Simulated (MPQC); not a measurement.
# One shape, several levels: SbH2Cl (SMILES [Cl][SbH2])

Wanted: a comparison of 4 runs (HF/STO-3G, HF/3-21G, SVWN-RPA/STO-3G, UB3P86/STO-3G) of SbH2Cl. 

The calculation is run with MPQC 2.3.1.

3 further runs of the same task are left out: 1 that didn't finish, 2 set aside as unsound or not needed.

### 1 The structure to begin with

SbH2Cl has 4 atoms, charge 0, and is taken as a singlet. SMILES: `[Cl][SbH2]`. Geometry: relaxed at PBE0-D4/def2-TZVP.

Bond lengths: Cl1–Sb2 2.356 Å, Sb2–H3 1.712 Å, Sb2–H4 1.713 Å. Angles: Cl1–Sb2–H3 94.4°, Cl1–Sb2–H4 94.4°, H3–Sb2–H4 90.3°.

### 2 Energy and gradient at HF/STO-3G (run 1)

File mol.in:

```
molecule<Molecule>: (
   symmetry = c1
   unit = angstrom
   { atoms geometry } = {
      Cl [ -1.784500       0.288700      -0.631500 ]
      Sb [ 0.502100      -0.275300      -0.577600 ]
      H  [ 0.379700      -1.183700       0.868900 ]
      H  [ 0.958300       1.110000       0.319900 ]
   }
)
basis<GaussianBasisSet>: (
   name = "STO-3G"
   molecule = $:molecule
   basisdir = "."
   puream = yes
)
mpqc: (
   checkpoint = no
   savestate = no
   restart = no
   do_energy = yes
   do_gradient = yes
   optimize = no
   mole<CLHF>: (
      molecule = $:molecule
      basis = $:basis
      total_charge = 0
      memory = 1000000000
      print_evals = yes
      maxiter = 120
      value_accuracy = 1e-08
   )
)
```

The basis set STO-3G is read from a file made from the Basis Set Exchange's data (not shown).

Command:

```console
$ mpqc -o mol.out mol.in
```

Log:

```text
MPQC: Massively Parallel Quantum Chemistry
[...]
  CLSCF::init: total charge = 0
[...]
  nbasis = 38
[...]
  iter     1 energy = -6706.5987948875 delta = 5.37586e-01
[...]
  LUMO is    36   A =   0.212151
  total scf energy = -6707.1399291879
[...]
Value of the MolecularEnergy: -6707.1399291879
  Gradient of the MolecularEnergy:
      1    0.0034232134
      2   -0.0010409649
      3   -0.0007495935
      4   -0.0105530121
      5   -0.0064300115
      6   -0.0379288667
      7    0.0000349664
      8   -0.0102642072
      9    0.0226848501
     10    0.0070948323
     11    0.0177351837
     12    0.0159936101
[...]
      symmetry = c1
[...]
```

It took 0.89 s on 1 thread of AMD EPYC 7B13 (Zen 3), shared host.

### 3 Energy and forces at HF/3-21G (run 2)

File mol.in:

```
% ClH2Sb
molecule<Molecule>: (
   symmetry = c1
   unit = angstrom
   { atoms geometry } = {
      Cl [ -1.784500     0.288700    -0.631500 ]
      Sb [ 0.502100    -0.275300    -0.577600 ]
      H  [ 0.379700    -1.183700     0.868900 ]
      H  [ 0.958300     1.110000     0.319900 ]
   }
)
basis<GaussianBasisSet>: (
   name = "3-21G"
   molecule = $:molecule
   basisdir = "."
   puream = yes
)
mpqc: (
   checkpoint = no
   savestate = no
   restart = no
   do_energy = yes
   do_gradient = yes
   optimize = no
   mole<CLHF>: (
      molecule = $:molecule
      basis = $:basis
      total_charge = 0
      memory = 1000000000
      print_evals = yes
      maxiter = 120
      value_accuracy = 1e-08
   )
)
```

The basis set 3-21G is read from a file made from the Basis Set Exchange's data (not shown).

Command:

```console
$ mpqc -o mol.out mol.in
```

Log:

```text
MPQC: Massively Parallel Quantum Chemistry
[...]
  CLSCF::init: total charge = 0
[...]
  nbasis = 48
[...]
  iter     1 energy = -6740.8588118187 delta = 4.00370e-01
[...]
  LUMO is    36   A =   0.042597
  total scf energy = -6744.1279046384
[...]
Value of the MolecularEnergy: -6744.1279046384
  Gradient of the MolecularEnergy:
      1    0.0348278834
      2   -0.0083751433
      3    0.0017130678
      4   -0.0328855067
      5    0.0082174241
      6   -0.0002826954
      7    0.0000058008
      8    0.0039469558
      9   -0.0016458898
     10   -0.0019481775
     11   -0.0037892365
     12    0.0002155174
[...]
      symmetry = c1
[...]
```

It took 1.9 s on 1 thread of AMD EPYC 7B13 (Zen 3), shared host.

Run 3 isn't shown in full; the table further down has it.

### 4 The energy at UB3P86/STO-3G (run 4)

File run.in:

```
molecule<Molecule>: (
   symmetry = auto
   unit = angstrom
   { atoms geometry } = {
      Cl [ -1.784500     0.288700    -0.631500 ]
      Sb [ 0.502100    -0.275300    -0.577600 ]
      H  [ 0.379700    -1.183700     0.868900 ]
      H  [ 0.958300     1.110000     0.319900 ]
   }
)
basis<GaussianBasisSet>: (
   name = "STO-3G"
   molecule = $:molecule
   basisdir = "."
   puream = no
)
mpqc: (
   checkpoint = no
   savestate = no
   restart = no
   do_energy = yes
   do_gradient = no
   optimize = no
   integrals<IntegralCints>: ()
   mole<UKS>: (
      molecule = $:molecule
      basis = $:basis
      total_charge = 0
      multiplicity = 1
      memory = 1000000000
      print_evals = yes
      maxiter = 60
      level_shift = 0.1
      value_accuracy = 1e-09
      functional<StdDenFunctional>: ( name = "B3P86" )
      integrator<RadialAngularIntegrator>: ( grid = medium )
   )
)
```

The basis set STO-3G is read from a file made from the Basis Set Exchange's data (not shown).

Command:

```console
$ mpqc run.in > run.out
```

Log:

```text
MPQC: Massively Parallel Quantum Chemistry
[...]
  USCF::init: total charge = 0
[...]
  WARNING: BeckeIntegrationWeight usually uses the atomic maximum
           probability radius, however this is not available for
[...]
  Integrated electron density error = -0.001786934642
  iter     1 energy = -6710.2120442525 delta = 7.57288e-01
[...]
  Integrated electron density error = 0.000021016477
  iter    12 energy = -6715.0196540243 delta = 1.06401e-07
  Integrated electron density error = 0.000021016480
  iter    13 energy = -6715.0196540243 delta = 3.24695e-08
  Integrated electron density error = 0.000021016478
  iter    14 energy = -6715.0196540243 delta = 1.09254e-08
  Integrated electron density error = 0.000021016479
  iter    15 energy = -6715.0196540243 delta = 2.88215e-09
[...]
  <S^2>      = -0.000000
  total scf energy = -6715.0196540243
Value of the MolecularEnergy: -6715.0196540243
[...]
        symmetry = c1
[...]
        nbasis = 40
[...]
      nalpha = 35
      nbeta = 35
[...]
```

Run time: 6 s. Hardware: 1 thread of AMD EPYC 7B13 (Zen 3), shared host.

### 5 All runs side by side

```csv
run,level,symmetry,SCF convergence threshold,energy (Eh),HOMO energy (eV),LUMO energy (eV),HOMO–LUMO gap (eV),wall time
1,HF/STO-3G,c1,1e-08,-6707.139929,-7.56,5.77,13.33,0.89 s
2,HF/3-21G,c1,1e-08,-6744.127905,-10.12,1.16,11.27,1.9 s
3,SVWN-RPA/STO-3G,auto,–,-6703.890295,-4.44,-0.01,4.43,9.9 s
4,UB3P86/STO-3G,auto,1e-09,-6715.019654,–,–,–,6 s
```

### 6 Summary of results

```
           quantity           value
run 4: total energy  -6715.01965 Eh
```

**Reading.** Over runs 1, 2, 3 the HOMO–LUMO gap runs from 4.43 eV (SVWN-RPA/STO-3G) to 13.33 eV (HF/STO-3G). Exact exchange widens orbital gaps. Totals of different functionals can't be ranked against each other. In runs 1, 3, 4 the basis is minimal, so the values are rough. In runs 1, 2, 3, 4 relativity is left out where basis or elements ask for it. All runs together took 19 s, the longest 9.9 s.
